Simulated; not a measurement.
# Ag2Au: one candidate structure, part 3 of 4

Where does Ag2Au go from the start given, cubic Laves (C15) type (Fd-3m, No. 227)?

DFT PBE, scalar-relativistic, plane waves, PAW. The steps go on from the part before.

**4. Changed: ecutwfc 40.4 Ry, mixing.algorithm msr1, mixing.beta 0.9**

File input.yaml:

```yaml
crystal:
  lattice:
    - [0.0, 3.8712077297, 3.8712077297]
    - [3.8712077297, 0.0, 3.8712077297]
    - [3.8712077297, 3.8712077297, 0.0]
  atoms:
    - { symbol: Ag, position: [0.625, 0.625, 0.625] }
    - { symbol: Ag, position: [0.125, 0.625, 0.625] }
    - { symbol: Ag, position: [0.625, 0.625, 0.125] }
    - { symbol: Ag, position: [0.625, 0.125, 0.625] }
    - { symbol: Au, position: [0.0, 0.0, 0.0] }
    - { symbol: Au, position: [0.25, 0.25, 0.25] }
basis:
  ecutwfc: "40.4 Ry"
kpoints:
  mp_grid: { grid: [8, 8, 8] }
hamiltonian:
  xc: pbe
scf:
  occupations: { method: gaussian, width: 0.1 }
  mixing: { algorithm: msr1, beta: 0.9 }
output:
  forces: true
  eigenvalues: true
  stress: true
relax:
  adjacent_minimum: "off"
  f_tol: 0.01
  max_steps: 80
  cell: { stress_tol: 0.05 }
```

On the command line:

```console
> dft run input.yaml --threads 1 --pin off --max-ram 2560MiB --backend cpu --events-out ev --progress --plain --runs-dir out
```

Output:

```text
Warning: RAYON_NUM_THREADS=1 ignored (pool sized by the plan → 1); use --threads N
Engine: dft, aarch64-unknown-linux-gnu
Pseudopotentials: kind: paw
Pseudopotential: Ag, paw, valence charge 19, recommended cutoff 420 eV (normal), Ag.paw
Pseudopotential: Au, paw, valence charge 19, recommended cutoff 420 eV (normal), Au.paw
Functional definition: PBE
  parameter kappa = 0.804
  parameter beta = 0.06672455060314922
  exchange = pbe_x(kappa = kappa, mu = beta*pi^2/3)
  correlation = pbe_c(beta = beta)
Crystal: 6 atoms, lattice volume = 116.030 Å³
Basis set: ecut = 549.6700021689576 eV, 3479 PW (Γ), exchange–correlation on 90×90×90 points (8 copies of the dense FFT grid, shifted against one another)
Bands: 69, of which v1, the nominal top of the filled ones, is band 57 counted from 1 (56 counted from 0)
Symmetry: 48 space group operations
Space group: Fd-3m (ITA 227), of the structure as read, at distance tolerance 4.9e-5 Å
k-points: 29 of 512
Non-local potential: Ag, projectors of the file, l = 0: 3, l = 1: 2, l = 2: 2, l = 3: 1
Non-local potential: Au, projectors of the file, l = 0: 3, l = 1: 2, l = 2: 2, l = 3: 1
PAW form: soft (Blöchl's): semilocal exchange-correlation on the pseudo side does not see the compensation charge
PAW one-centre angular grid: Ag, 590 points (default); XC on 64 Gauss nodes
PAW one-centre angular grid: Au, 590 points (default); XC on 64 Gauss nodes
Initial density: superposition of atomic densities (neutral atoms: chi_scale 0, normalization atom), corrected by the library's trained network
Initial wavefunctions: pseudopotential atomic-orbital guess
Functional: x = pbe(κ = 0.804, μ = 0.2195149727645171), c = pbe(β = 0.06672455060314922)
SCF iter   1: F=—  HF=-56659.774398 eV  |F-HF|=—  |Δ(HF+E_count)|=         —  Δρ=1.73e-3  dr2=3.17e-3  ethr=1.77e-3  ⟨swp⟩=5.4  Hψ=6282  notcnv=0  defer=63
preconditioner: auto → Kerker (q_TF=auto, 2.720 Å⁻¹)  [metal: Δε(μ)=0.004 eV  Ē_g=9.940 eV  σ=0.100 eV  W_gap=0.02  n_scr=50 (ndim 8)  ℏωp=28.0 eV  f_vac=0.000  D(μ)=2.45/eV (n_scr^D=14)]
SCF iter   2: F=—  HF=-56659.777208 eV  |F-HF|=—  |Δ(HF+E_count)|=   2.81e-3  Δρ=6.42e-4  dr2=8.43e-4  ethr=2.78e-6  ⟨swp⟩=3.1  Hψ=3863  notcnv=0  defer=71
SCF iter   3: F=—  HF=-56659.777079 eV  |F-HF|=—  |Δ(HF+E_count)|=   1.29e-4  Δρ=3.15e-4  dr2=1.70e-4  ethr=7.40e-7  ⟨swp⟩=2.0  Hψ=3474  notcnv=0  defer=71
SCF iter   4: F=—  HF=-56659.777018 eV  |F-HF|=—  |Δ(HF+E_count)|=   6.09e-5  Δρ=1.04e-4  dr2=1.76e-5  ethr=1.49e-7  ⟨swp⟩=2.1  Hψ=3110  notcnv=0  defer=71
SCF iter   5: F=—  HF=-56659.777149 eV  |F-HF|=—  |Δ(HF+E_count)|=   1.31e-4  Δρ=3.62e-5  dr2=1.16e-6  ethr=1.55e-8  ⟨swp⟩=2.0  Hψ=3016  notcnv=0  defer=71
SCF iter   6: F=—  HF=-56659.777149 eV  |F-HF|=—  |Δ(HF+E_count)|=   1.53e-7  Δρ=8.68e-6  dr2=1.10e-7  ethr=1.02e-9  ⟨swp⟩=2.0  Hψ=3120  notcnv=0  defer=71
SCF iter   7: F=-56659.777149 eV  HF=-56659.777149 eV  |F-HF|=1.12e-8  |Δ(HF+E_count)|=   1.49e-8  Δρ=3.15e-6  dr2=1.74e-8  ethr=8.77e-11  ⟨swp⟩=9.1  Hψ=8336  notcnv=0
SCF 1 converged in 7 iterations: F = -56659.777149 eV  dr2 = 1.74e-8
relax step   1: F+E_penalty+E_count = -56659.77714866 eV  Δ(F+E_penalty+E_count) = +0.000e0 eV  max|allowed force component| = 2.120e-18 eV/Å  Δτ_max = 0.0000 Å  P = -2.307 GPa  Ω = 116.030 Å³  (7 SCF iters, dr2 threshold 1.00e-7 eV, accepted)
Crystal: 6 atoms, lattice volume = 111.406 Å³
Basis set: ecut = 549.6700021689576 eV, 3287 PW (Γ), exchange–correlation on 90×90×90 points (8 copies of the dense FFT grid, shifted against one another)
Initial density: handed on by an earlier stage of this run
Initial wavefunctions: those handed on with the density
iter 1 solved again at ethr=3.64e-5 eV; its pass at ethr=3.10e-3 eV (dr2=4.15e-2 eV) is discarded
SCF iter   1: F=—  HF=-56659.805331 eV  |F-HF|=—  |Δ(HF+E_count)|=         —  Δρ=4.30e-3  dr2=4.15e-2  ethr=3.64e-5  ⟨swp⟩=2.0  Hψ=9594  notcnv=0
preconditioner: auto → Kerker (q_TF=auto, 2.739 Å⁻¹)  [metal: Δε(μ)=0.036 eV  Ē_g=10.219 eV  σ=0.100 eV  W_gap=0.20  n_scr=50 (ndim 8)  ℏωp=28.6 eV  f_vac=0.000  D(μ)=2.37/eV (n_scr^D=14)]
SCF iter   2: F=—  HF=-56659.795505 eV  |F-HF|=—  |Δ(HF+E_count)|=   9.83e-3  Δρ=1.87e-3  dr2=2.82e-3  ethr=3.64e-5  ⟨swp⟩=2.0  Hψ=2623  notcnv=0
SCF iter   3: F=—  HF=-56659.795158 eV  |F-HF|=—  |Δ(HF+E_count)|=   3.47e-4  Δρ=5.18e-4  dr2=7.78e-4  ethr=2.47e-6  ⟨swp⟩=2.0  Hψ=3623  notcnv=0
SCF iter   4: F=—  HF=-56659.795019 eV  |F-HF|=—  |Δ(HF+E_count)|=   1.39e-4  Δρ=2.33e-4  dr2=1.26e-4  ethr=6.83e-7  ⟨swp⟩=1.6  Hψ=2021  notcnv=0
SCF iter   5: F=—  HF=-56659.795120 eV  |F-HF|=—  |Δ(HF+E_count)|=   1.00e-4  Δρ=8.41e-5  dr2=1.84e-5  ethr=1.11e-7  ⟨swp⟩=2.4  Hψ=3366  notcnv=0
SCF iter   6: F=—  HF=-56659.795115 eV  |F-HF|=—  |Δ(HF+E_count)|=   4.41e-6  Δρ=2.63e-5  dr2=9.13e-7  ethr=1.62e-8  ⟨swp⟩=2.4  Hψ=2835  notcnv=0
SCF iter   7: F=-56659.795115 eV  HF=-56659.795115 eV  |F-HF|=3.00e-8  |Δ(HF+E_count)|=   4.08e-8  Δρ=7.29e-6  dr2=7.18e-8  ethr=5.26e-10  ⟨swp⟩=5.9  Hψ=7941  notcnv=0
SCF 2 converged in 7 iterations: F = -56659.795115 eV  dr2 = 7.18e-8
relax step   2: F+E_penalty+E_count = -56659.79511515 eV  Δ(F+E_penalty+E_count) = -1.797e-2 eV  max|allowed force component| = 3.238e-17 eV/Å  Δτ_max = 0.0000 Å  P = +1.234 GPa  Ω = 111.406 Å³  energy of the carried Pulay correction = +9.246e-5 eV  (7 SCF iters, dr2 threshold 6.00e-7 eV, accepted)
Crystal: 6 atoms, lattice volume = 112.975 Å³
iter 1 solved again at ethr=4.11e-6 eV; its pass at ethr=3.10e-3 eV (dr2=4.68e-3 eV) is discarded
SCF iter   1: F=—  HF=-56659.801744 eV  |F-HF|=—  |Δ(HF+E_count)|=         —  Δρ=1.47e-3  dr2=4.96e-3  ethr=4.11e-6  ⟨swp⟩=1.6  Hψ=7912  notcnv=0
preconditioner: auto → Kerker (q_TF=auto, 2.732 Å⁻¹)  [metal: Δε(μ)=0.008 eV  Ē_g=10.133 eV  σ=0.100 eV  W_gap=0.04  n_scr=50 (ndim 8)  ℏωp=28.4 eV  f_vac=0.000  D(μ)=2.44/eV (n_scr^D=14)]
SCF iter   2: F=—  HF=-56659.800557 eV  |F-HF|=—  |Δ(HF+E_count)|=   1.19e-3  Δρ=6.31e-4  dr2=3.32e-4  ethr=4.11e-6  ⟨swp⟩=2.0  Hψ=2625  notcnv=0
SCF iter   3: F=—  HF=-56659.800651 eV  |F-HF|=—  |Δ(HF+E_count)|=   9.37e-5  Δρ=1.79e-4  dr2=9.55e-5  ethr=2.91e-7  ⟨swp⟩=2.0  Hψ=3618  notcnv=0
SCF iter   4: F=—  HF=-56659.800635 eV  |F-HF|=—  |Δ(HF+E_count)|=   1.57e-5  Δρ=8.94e-5  dr2=1.86e-5  ethr=8.38e-8  ⟨swp⟩=1.4  Hψ=2014  notcnv=0
SCF iter   5: F=—  HF=-56659.800630 eV  |F-HF|=—  |Δ(HF+E_count)|=   5.10e-6  Δρ=3.04e-5  dr2=2.62e-6  ethr=1.63e-8  ⟨swp⟩=2.6  Hψ=3457  notcnv=0
SCF iter   6: F=-56659.800629 eV  HF=-56659.800629 eV  |F-HF|=6.25e-8  |Δ(HF+E_count)|=   6.41e-7  Δρ=8.81e-6  dr2=1.25e-7  ethr=5.26e-10  ⟨swp⟩=5.6  Hψ=7888  notcnv=0
SCF 3 converged in 6 iterations: F = -56659.800629 eV  dr2 = 1.25e-7
relax step   3: F+E_penalty+E_count = -56659.80062944 eV  Δ(F+E_penalty+E_count) = -5.514e-3 eV  max|allowed force component| = 2.737e-17 eV/Å  Δτ_max = 0.0000 Å  P = -0.081 GPa  Ω = 112.975 Å³  energy of the carried Pulay correction = +6.066e-5 eV  (6 SCF iters, dr2 threshold 6.00e-7 eV, accepted)
Crystal: 6 atoms, lattice volume = 112.875 Å³
iter 1 solved again at ethr=1.24e-8 eV; its pass at ethr=3.10e-3 eV (dr2=1.41e-5 eV) is discarded
SCF iter   1: F=—  HF=-56659.800661 eV  |F-HF|=—  |Δ(HF+E_count)|=         —  Δρ=9.02e-5  dr2=1.79e-5  ethr=1.24e-8  ⟨swp⟩=2.2  Hψ=7416  notcnv=0
preconditioner: auto → Kerker (q_TF=auto, 2.733 Å⁻¹)  [metal: Δε(μ)=0.016 eV  Ē_g=10.134 eV  σ=0.100 eV  W_gap=0.09  n_scr=50 (ndim 8)  ℏωp=28.4 eV  f_vac=0.000  D(μ)=2.43/eV (n_scr^D=14)]
SCF iter   2: F=—  HF=-56659.800657 eV  |F-HF|=—  |Δ(HF+E_count)|=   3.92e-6  Δρ=3.95e-5  dr2=1.15e-6  ethr=1.24e-8  ⟨swp⟩=2.0  Hψ=3266  notcnv=0
SCF iter   3: F=—  HF=-56659.800657 eV  |F-HF|=—  |Δ(HF+E_count)|=   9.52e-8  Δρ=1.10e-5  dr2=3.00e-7  ethr=1.01e-9  ⟨swp⟩=2.0  Hψ=3625  notcnv=0
SCF iter   4: F=—  HF=-56659.800657 eV  |F-HF|=—  |Δ(HF+E_count)|=   3.76e-8  Δρ=5.00e-6  dr2=5.31e-8  ethr=2.63e-10  ⟨swp⟩=1.6  Hψ=2021  notcnv=0
SCF iter   5: F=-56659.800657 eV  HF=-56659.800657 eV  |F-HF|=6.48e-9  |Δ(HF+E_count)|=   1.32e-8  Δρ=1.58e-6  dr2=7.11e-9  ethr=1.44e-11  ⟨swp⟩=4.0  Hψ=6103  notcnv=0
SCF 4 converged in 5 iterations: F = -56659.800657 eV  dr2 = 7.11e-9
relax step   4: F+E_penalty+E_count = -56659.80065700 eV  Δ(F+E_penalty+E_count) = -2.757e-5 eV  max|allowed force component| = 2.737e-17 eV/Å  Δτ_max = 0.0000 Å  P = -0.001 GPa  Ω = 112.875 Å³  energy of the carried Pulay correction = +6.267e-5 eV  (5 SCF iters, dr2 threshold 1.64e-8 eV, accepted)
Initial wavefunctions: pseudopotential atomic-orbital guess (no wavefunctions were taken with the density)
iter 1 solved again at ethr=1.30e-8 eV; its pass at ethr=3.10e-3 eV (dr2=1.48e-5 eV) is discarded
SCF iter   1: F=—  HF=-56659.800502 eV  |F-HF|=—  |Δ(HF+E_count)|=         —  Δρ=1.21e-5  dr2=1.95e-8  ethr=1.30e-8  ⟨swp⟩=3.6  Hψ=11621  notcnv=0
SCF iter   2: F=—  HF=-56659.800606 eV  |F-HF|=—  |Δ(HF+E_count)|=   1.04e-4  Δρ=3.63e-6  dr2=8.29e-9  ethr=1.71e-11  ⟨swp⟩=2.1  Hψ=3701  notcnv=0
SCF iter   3: F=—  HF=-56659.800606 eV  |F-HF|=—  |Δ(HF+E_count)|=  9.02e-10  Δρ=1.10e-6  dr2=1.14e-9  ethr=7.27e-12  ⟨swp⟩=2.0  Hψ=3589  notcnv=0
SCF iter   4: F=—  HF=-56659.800606 eV  |F-HF|=—  |Δ(HF+E_count)|=  1.89e-10  Δρ=4.46e-7  dr2=2.50e-10  ethr=1.00e-12  ⟨swp⟩=2.0  Hψ=3289  notcnv=0
SCF iter   5: F=-56659.800606 eV  HF=-56659.800606 eV  |F-HF|=2.91e-11  |Δ(HF+E_count)|=  2.91e-11  Δρ=1.00e-7  dr2=2.29e-11  ethr=1.00e-12  ⟨swp⟩=4.8  Hψ=6858  notcnv=0
SCF 5 converged in 5 iterations: F = -56659.800606 eV  dr2 = 2.29e-11
relax step   5: F+E_penalty+E_count = -56659.80060556 eV  Δ(F+E_penalty+E_count) = +5.145e-5 eV  max|allowed force component| = 2.602e-17 eV/Å  Δτ_max = 0.0000 Å  P = -0.002 GPa  Ω = 112.875 Å³  stress off target by 1.68e-3 GPa  SCF on the basis re-selected at this cell (its energy is not comparable with the rows above)  (5 SCF iters)
basis re-selected at this cell: Δ(F+E_penalty+E_count) = +5.145e-5 eV, ΔP = -0.001 GPa vs the last step (what re-selecting the basis moved, of the pressure what is left beyond the Pulay correction that the steps carried, after the strain that the cell walked since its last selection, with what the two solves' SCF thresholds leave and, on support functions, any second-order correction that the steps lacked; it is no measure of the basis error at this ecutwfc). This SCF's stress stands 1.68e-3 GPa from its target on what of the cell is left free (relax.cell.stress_tol is 5.00e-2 GPa) and its largest allowed force component is 2.60e-17 eV/Å (relax.f_tol is 1.00e-2 eV/Å): within both
SCF converged after 5 iterations
Free energy (F): -56659.800606 eV
Harris-Foulkes:  -56659.800606 eV  (|F-HF|=2.91e-11)
Internal energy: -56659.788460 eV  (E = F + TS)
E sigma→0 (E₀):  -56659.794533 eV
Entropy (-TS):   -0.012146 eV (-2.024 meV/atom)
Fermi energy:    16.144032 eV
--- Per-component energies (eV) ---
  E_band       = -1579.101849
  E_kinetic    = 3317.788636
  E_local      = -13450.569952  (includes V_loc(G=0)·N_el)
  E_nonlocal   = 469.791467
  E_hartree    = 5971.277369
  E_xc         = -1193.020759
  E_vxc        = -1486.543972  (∫ρ·V_xc dr)
  E_paw        = -35023.031978  (= ΣΔE_a)
  E_vpaw       = -2372.123555  (= ΣTr[D̂ρ^β])
  E_aug_tail   = 0.001085  (compensation charges beyond the density's cutoff)
  E_ewald      = -16752.024327
  E_smearing   = -0.012146  (= −TS)
  E_closure    = -0.000000  (closes the sum)
  Σ components = -56659.800606   (vs F -56659.800606, Δ=0.00e0)
--- Forces (eV/Å), atoms counted from 1 ---
  atom   1  Ag     0.00000000    -0.00000000    -0.00000000
  atom   2  Ag     0.00000000    -0.00000000     0.00000000
  atom   3  Ag     0.00000000    -0.00000000    -0.00000000
  atom   4  Ag     0.00000000     0.00000000    -0.00000000
  atom   5  Au    -0.00000000    -0.00000000    -0.00000000
  atom   6  Au     0.00000000     0.00000000     0.00000000
  max |Σ_I F_I| component: 4.63e-18 eV/Å
--- Stress (GPa, compression-positive) ---
       -0.001679      -0.000000       0.000000
        0.000000      -0.001679      -0.000000
        0.000000      -0.000000      -0.001679
  P = ⅓ Tr σ = -0.0017 GPa (-0.017 kbar)
--- Band table (eV; the first three rows and the last of 29) ---
  k-point 0: bands = ["-88.6969", "-88.6962", "-75.7204", "-75.6917", "-75.6917", "-75.6917", "-40.1487", "-40.1487", "-40.1487", "-40.1385", "-40.1385", "-40.1385", "-39.4513", "-39.2641", "-39.2641", "-39.2641", "-39.1812", "-39.1812", "-39.1100", "-39.1100", "-39.1100", "-39.0860", "-39.0860", "-39.0860", "8.3250", "9.2517", "10.0712", "10.0712", "10.0712", "10.6763", "10.6763", "10.9511", "10.9511", "10.9511", "12.1199", "12.1199", "12.2175", "12.2175", "12.2175", "12.3929", "12.3929", "12.6230", "12.6230", "12.6230", "12.7269", "12.7269", "12.7269", "13.2552", "13.2552", "13.2552", "13.7041", "13.7041", "13.8477", "13.8477", "13.8477", "16.1534", "18.4551", "18.4551", "18.4551", "18.8201", "19.0184", "20.9365", "20.9365", "20.9365", "22.4199", "22.4199", "22.9014", "22.9014", "22.9014"]
  k-point 1: bands = ["-88.6969", "-88.6962", "-75.7196", "-75.6926", "-75.6917", "-75.6917", "-40.1489", "-40.1489", "-40.1487", "-40.1385", "-40.1383", "-40.1383", "-39.4445", "-39.2643", "-39.2615", "-39.2615", "-39.1796", "-39.1796", "-39.1169", "-39.1112", "-39.1112", "-39.0890", "-39.0890", "-39.0860", "8.4549", "9.3353", "10.1002", "10.1270", "10.1270", "10.7129", "10.7129", "10.8778", "10.9717", "10.9717", "12.0546", "12.0546", "12.1929", "12.2802", "12.2802", "12.3558", "12.3558", "12.5152", "12.5152", "12.6133", "12.6191", "12.8326", "12.8326", "13.1934", "13.2657", "13.2657", "13.6647", "13.6647", "13.7388", "13.7388", "13.8477", "16.0643", "17.2919", "18.4152", "18.4152", "18.7397", "19.4802", "20.9423", "20.9423", "21.7685", "21.7685", "22.0465", "23.5285", "24.0339", "24.0339"]
  k-point 2: bands = ["-88.6968", "-88.6962", "-75.7174", "-75.6948", "-75.6917", "-75.6917", "-40.1493", "-40.1493", "-40.1484", "-40.1386", "-40.1379", "-40.1379", "-39.4265", "-39.2649", "-39.2550", "-39.2550", "-39.1743", "-39.1743", "-39.1350", "-39.1169", "-39.1169", "-39.0953", "-39.0953", "-39.0860", "8.8086", "9.5708", "10.1765", "10.2675", "10.2675", "10.7339", "10.8189", "10.8189", "11.0501", "11.0501", "11.9668", "11.9668", "11.9943", "12.1214", "12.1214", "12.3422", "12.3422", "12.5022", "12.5022", "12.5380", "12.6097", "12.8870", "12.9730", "12.9730", "13.1596", "13.1596", "13.5733", "13.5733", "13.6146", "13.6146", "13.8476", "15.1858", "16.7853", "18.2425", "18.2425", "18.3162", "20.2580", "20.4643", "20.4643", "22.1965", "22.1965", "24.0941", "25.0073", "25.5198", "25.5198"]
  k-point 28: bands = ["-88.6965", "-88.6965", "-75.7061", "-75.7061", "-75.6917", "-75.6917", "-40.1504", "-40.1504", "-40.1436", "-40.1436", "-40.1366", "-40.1366", "-39.3356", "-39.3356", "-39.2234", "-39.2234", "-39.1681", "-39.1681", "-39.1483", "-39.1483", "-39.1171", "-39.1171", "-39.1064", "-39.1064", "10.2732", "10.2732", "10.4611", "10.4611", "10.7961", "10.7961", "10.9220", "10.9220", "11.3492", "11.3492", "11.4392", "11.4392", "11.6873", "11.6873", "11.9408", "11.9408", "12.1244", "12.1244", "12.3344", "12.3344", "12.8739", "12.8739", "12.9444", "12.9444", "13.1540", "13.1540", "13.4394", "13.4394", "13.4656", "13.4656", "14.1756", "14.1756", "14.3846", "14.3846", "19.6551", "19.6551", "20.0964", "20.0964", "24.7401", "24.7401", "25.4401", "25.4401", "25.6596", "25.6596", "26.0982"]
--- Relaxed structure (4 steps of the walk, 4 accepted, 1 SCFs on fresh bases) ---
  F+E_penalty+E_count = -56659.80060556 eV   max|allowed force component| = 2.602e-17 eV/Å   (the final SCF, on the basis selected at the relaxed cell)
  cell:  # Å, volume = 112.8755 Å³
    - [2.1814561521793884e-34, 3.8358050193339555, 3.8358050193339555]
    - [3.8358050193339555, 1.6719189476979018e-34, 3.8358050193339555]
    - [3.8358050193339555, 3.8358050193339555, -1.7833802115134566e-34]
  atoms:
    - { symbol: Ag, position: [0.625, 0.625, 0.625] }
    - { symbol: Ag, position: [0.125, 0.625, 0.625] }
    - { symbol: Ag, position: [0.625, 0.625, 0.125] }
    - { symbol: Ag, position: [0.625, 0.125, 0.625] }
    - { symbol: Au, position: [1.1692739152385526e-35, -1.1214320843609893e-35, -7.104241973719382e-36] }
    - { symbol: Au, position: [0.25, 0.25, 0.25] }
```

Wall time 1.7 min (1 thread of Arm Neoverse V1, shared host); peak memory 0.57 GiB.

```
    run     ending  energy change  pressure (GPa)  gap (eV)  force (eV/Å)  cycles     time
 step 3  converged              0             0.0      0.00          0.00       -     79 s
variant  converged  -1.8 meV/atom             0.0      0.00          0.00       -  1.7 min
```

Changing the cutoff and mixing moves the energy by -1.8 meV/atom. More plane waves (549.67 against 420 eV) lower the energy, so the reference carries about that much basis error.

**5. Reference for the rattle test**

File input.yaml:

```yaml
crystal:
  lattice:
    - [0.0, 3.8356883429, 3.8356883429]
    - [3.8356883429, 0.0, 3.8356883429]
    - [3.8356883429, 3.8356883429, 0.0]
  atoms:
    - { symbol: Ag, position: [0.625, 0.625, 0.625] }
    - { symbol: Ag, position: [0.125, 0.625, 0.625] }
    - { symbol: Ag, position: [0.625, 0.625, 0.125] }
    - { symbol: Ag, position: [0.625, 0.125, 0.625] }
    - { symbol: Au, position: [0.0, 0.0, 0.0] }
    - { symbol: Au, position: [0.25, 0.25, 0.25] }
basis:
  ecutwfc: 420
kpoints:
  mp_grid: { grid: [6, 6, 6] }
hamiltonian:
  xc: pbe
scf:
  occupations: { method: gaussian, width: 0.1 }
output:
  forces: true
  stress: true
  eigenvalues: true
```

On the command line:

```console
> dft run input.yaml --threads 1 --pin off --max-ram 2560MiB --backend cpu --events-out ev --progress --plain --runs-dir out
```

Output, cut to the lines that bear on the results:

```text
[...]
SCF converged after 6 iterations
Free energy (F): -56659.814288 eV
[...]
E sigma→0 (E₀):  -56659.812818 eV
Entropy (-TS):   -0.002940 eV (-0.490 meV/atom)
Fermi energy:    16.190948 eV
[...]
--- Forces (eV/Å), atoms counted from 1 ---
  atom   1  Ag     0.00000000    -0.00000000    -0.00000000
  atom   2  Ag     0.00000000    -0.00000000     0.00000000
  atom   3  Ag     0.00000000    -0.00000000     0.00000000
  atom   4  Ag     0.00000000    -0.00000000     0.00000000
  atom   5  Au     0.00000000     0.00000000     0.00000000
  atom   6  Au     0.00000000    -0.00000000     0.00000000
[...]
--- Stress (GPa, compression-positive) ---
       -0.074405      -0.000000       0.000000
       -0.000000      -0.074405       0.000000
        0.000000      -0.000000      -0.074405
  P = ⅓ Tr σ = -0.0744 GPa (-0.744 kbar)
--- Band table (eV; the first three rows and the last of 16) ---
[...]
```

Wall time 6.9 s (1 thread of Arm Neoverse V1, shared host); peak memory 0.41 GiB.

[end of part 3 of 4]
